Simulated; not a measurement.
# Palladium, beta-Sn type under r²SCAN: structure, energy and stiffness, part 3 of 3

The plan for palladium in the beta-Sn type structure: relax it, solve it on a dense k-mesh, switch on spin-orbit coupling, then scale the cell to 7 volumes from 88 to 112 % of the relaxed one and try a fit of the equation of state. The k-meshes are 13×13×9 for the relaxation; 22×22×21 for the dense run; 14×14×13 for spin-orbit coupling; 15×15×15 for the volumes.

DFT, r2SCAN, plane waves (500 eV) with PAW, scalar-relativistic.

### 11 At 112 % of the relaxed volume

Contents of input.yaml:

```yaml
crystal:
  lattice:
    - [-3.4448937985, 3.4411775399, 1.3986619855]
    - [3.4411775399, -3.4448937985, 1.3986619855]
    - [1.7670794719, 1.7670794719, -1.4054683199]
  atoms:
    - { symbol: Pd, position: [0.9999395841, 6.04159e-05, 1.0] }
    - { symbol: Pd, position: [0.7500604159, 0.2499395841, 0.5] }
hamiltonian:
  xc: r2scan
  pseudopotentials:
    kind: paw
    paw:
      Pd: "pseudopotentials/Pd.paw"
basis:
  ecutwfc: 500
  fft_grid_basis: typed
kpoints:
  mp_grid: { grid: [15, 15, 15], shift: [0, 0, 0] }
magnetization:
  spin_polarized: false
scf:
  occupations: { method: fermi_dirac, width: 0.1 }
  lower_state_search: "off"
output:
  stress: true
```

Launch:

```console
$ dft run input.yaml --threads 1 --pin off --max-ram 3584MiB --backend cpu --events-out ev --progress --plain --runs-dir out
```

Log, cut to the lines that bear on the results:

```text
[...]
Pseudopotentials: kind: paw
Pseudopotential: Pd, paw, valence charge 18, recommended cutoff 500 eV (meta_gga), <dir>
Functional definition: r2SCAN
[...]
Crystal: 2 atoms, lattice volume = 34.003 Å³
Basis set: ecut = 500 eV, 845 PW (Γ), exchange–correlation on 160×160×96 points (64 copies of the dense FFT grid, shifted against one another)
[...]
SCF converged after 8 iterations
Free energy (F): -13971.209211 eV
[...]
E sigma→0 (E₀):  -13971.145393 eV
Entropy (-TS):   -0.127636 eV (-63.818 meV/atom)
Fermi energy:    16.132749 eV
[...]
--- Stress (GPa, compression-positive) ---
      -14.693718      -0.369304       0.088621
       -0.369304     -14.693718       0.088621
        0.088621       0.088621     -14.294478
  P = ⅓ Tr σ = -14.5606 GPa (-145.606 kbar)
```

Run time: 1.9 min. Hardware: 1 thread of Intel Xeon Platinum 8259CL at 2.50GHz (Skylake/Cascade Lake), shared host; peak memory 1.2 GiB.

### 12 Fitting the volumes

The cell was scaled evenly, with its shape and the fractional positions fixed.

```
V (Å³/atom)  E − E₀ (meV/atom)  P from the stress (GPa)  P from the fit (GPa)
     13.358              155.0                    32.07                 31.74
     13.965               61.6                    18.54                 18.17
     14.573               13.4                     8.09                  7.72
     15.180                0.0                     0.02                 -0.33
     15.787               13.5                    -6.19                 -6.53
     16.394               47.7                   -10.95                -11.28
     17.001               97.6                   -14.56                -14.91
```

A third-order Birch-Murnaghan fit gives V₀ = 15.152 Å³/atom, B₀ = 178 GPa and B₀′ = 5.5; it misses no point by more than 0.03 meV/atom.

The fit is made to E(σ → 0), while the stress belongs to the free energy F; that is one source of the offset between the two pressures.

### 13 What came out

What follows sums up all 3 parts.

```
                      quantity                                               value
space group (spins left aside)                                       C2/c (No. 15)
             conventional cell  a = 2.694 Å, b = 9.377 Å, c = 2.750 Å, β = 119.06°
                        volume                                      15.180 Å³/atom
             shortest distance                                             2.694 Å
               gap on the mesh                        none (levels filled in part)
                   V₀, B₀, B₀′                        15.152 Å³/atom, 178 GPa, 5.5
```

In words: The relaxation shrank the cell by 1.7 % in volume. The cell has left its prototype: it ends as C2/c. What follows belongs to that structure, not to the type named at the start. The mesh has less symmetry than the lattice, which may have let the distortion in. No gap shows: it is a metal or semimetal at this level. The total energy of the spin-orbit run lies +7.3 eV/atom from the scalar one, but the two kinds of run don't share a zero of energy: only differences within one kind count. B₀ comes out at 178 GPa; letting shape and positions relax at each volume could only lower it.
